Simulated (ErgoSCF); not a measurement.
# One shape, several levels: ZrO2 (zirconia)

Wanted: a comparison of 3 runs (HF/STO-3G, HF/3-21G, BPW91(Ergo)/3-21G) of ZrO2 (zirconia). 

The calculation is run with ErgoSCF 3.8.

**1. The structure to begin with**

The species is ZrO2 (3 atoms), meant as a singlet with charge 0. SMILES: `[O]=[Zr]=[O]`. The shape is that of a PBE0-D4/def2-TZVP optimisation.

Bond lengths: O1–Zr2 1.761 Å, Zr2–O3 1.761 Å. Angles: O1–Zr2–O3 107.9°.

**2. A single-point energy at HF/STO-3G (run 1)**

File geom.xyz:

```xyz
3
O2Zr
O      0.654500     1.252500     0.388400
Zr     0.348500    -0.481700     0.351800
O     -1.003000    -0.770800    -0.740100
```

File run.inp:

```
# O2Zr, HF
set_nthreads(1)
molecule "geom.xyz"
tmpdir = "."
scf.output_mulliken_pop = 1
charge = 0
basis = "STO-3G"
scf.use_diagonalization = 1
scf.max_number_of_iterations = 120
run "HF"
```

The basis set STO-3G is read from a file made from the Basis Set Exchange's data (not shown).

Run with:

```sh
$ ergo run.inp
```

What it wrote:

```text
[...]
INSC SCF_general constructor, number of basis functions: 37
[...]
INSC Energy   1 =      -3317.28333470699
[...]
INDE E_LUMO =          0.15061427245
[...]
INSC Energy  15 =      -3650.91621320580  ( diff     -0.000000000007276 )
[...]
RESC CONVERGED after  15 iterations.
RESC FINAL ENERGY:      -3650.91621320580
[...]
INSC SCF: dipole_moment_x [atomic units] =       1.27411486
INSC SCF: dipole_moment_y [atomic units] =      -1.76110841
INSC SCF: dipole_moment_z [atomic units] =       1.28605965
[...]
```

Wall time 7.5 s (1 thread of Arm Neoverse V1, shared host); peak memory 0.26 GiB.

**3. The energy at HF/3-21G (run 2)**

File molecule.xyz:

```xyz
3

O      0.654500     1.252500     0.388400
Zr     0.348500    -0.481700     0.351800
O     -1.003000    -0.770800    -0.740100
```

File ergo.in:

```
set_nthreads("env")
scf.output_mulliken_pop = 1
scf.use_diagonalization = 1
tmpdir = "."
scf.max_number_of_iterations = 120
basis = "3-21G"
molecule "molecule.xyz"
run "HF"
```

The basis set 3-21G is read from a file made from the Basis Set Exchange's data (not shown).

Run with:

```sh
$ ergo < ergo.in
```

What it wrote:

```text
[...]
INSC SCF_general constructor, number of basis functions: 54
[...]
INSC Energy   1 =      -2505.09422456512
[...]
INDE E_LUMO =         -0.02623791487
[...]
INSC Energy  21 =      -3670.97632971286  ( diff     -0.000000000009095 )
[...]
RESC CONVERGED after  21 iterations.
RESC FINAL ENERGY:      -3670.97632971286
[...]
INSC SCF: dipole_moment_x [atomic units] =       1.69541444
INSC SCF: dipole_moment_y [atomic units] =      -2.34344617
INSC SCF: dipole_moment_z [atomic units] =       1.71130999
[...]
```

Run time: 12 s. Hardware: 1 thread of Arm Neoverse V1, shared host; peak memory 0.26 GiB.

**4. A single-point energy at BPW91(Ergo)/3-21G (run 3)**

File ergo.in:

```
set_nthreads(1)
molecule_inline Angstrom
O  0.654500 1.252500 0.388400
Zr 0.348500 -0.481700 0.351800
O  -1.003000 -0.770800 -0.740100
EOF
scf.max_number_of_iterations = 100
scf.output_mulliken_pop = 1
tmpdir = "."
XC.type = "HiCu"
basis = "3-21G"
run "BPW91"
```

The basis set 3-21G is read from a file made from the Basis Set Exchange's data (not shown).

Run with:

```sh
$ ergo < ergo.in
```

What it wrote:

```text
[...]
INDF Weighted mixed functional:
[...]
INSC Energy   1 =      -2524.58911005835
[...]
INDE PURIFICATION CONVERGED after 43 iterations
[...]
INDE PURIFICATION CONVERGED after 53 iterations
[...]
INDE PURIFICATION CONVERGED after 41 iterations
[...]
INDE PURIFICATION CONVERGED after 41 iterations
[...]
INDE E(LUMO) - E(HOMO) <=          0.08335130192 =          2.26810448142 eV
[...]
INSC Energy  27 =      -3674.11882876145  ( diff      0.000000000007276 )
[...]
RESC CONVERGED after  27 iterations.
RESC FINAL ENERGY:      -3674.11882876145
[...]
INSC SCF: dipole_moment_x [atomic units] =       1.27160396
INSC SCF: dipole_moment_y [atomic units] =      -1.75764686
INSC SCF: dipole_moment_z [atomic units] =       1.28350923
[...]
```

Run time: 27 s. Hardware: 1 thread of Arm Neoverse V1, shared host; peak memory 0.26 GiB.

**5. All runs side by side**

```
run              level           solver  SCF iteration cap  integration grid   energy (Eh)  dipole moment (D)  wall time
  1          HF/STO-3G  diagonalisation                120                 –  -3650.916213               6.42      7.5 s
  2           HF/3-21G  diagonalisation                120                 –  -3670.976330               8.54       12 s
  3  BPW91(Ergo)/3-21G     purification                100              HiCu  -3674.118829               6.41       27 s
```

**6. Summary of results**

| quantity | value |
| --- | --- |
| run 3: total energy | -3674.11883 Eh |
| run 3: dipole moment | 6.41 D |

The dipole moment runs from 6.41 D (BPW91(Ergo)/3-21G) to 8.54 D (HF/3-21G). In run 1 the basis is minimal, so dipoles, gaps and forces are rough. In runs 1, 2, 3 relativity is left out where basis or elements ask for it. All runs together took 47 s, the longest 27 s.
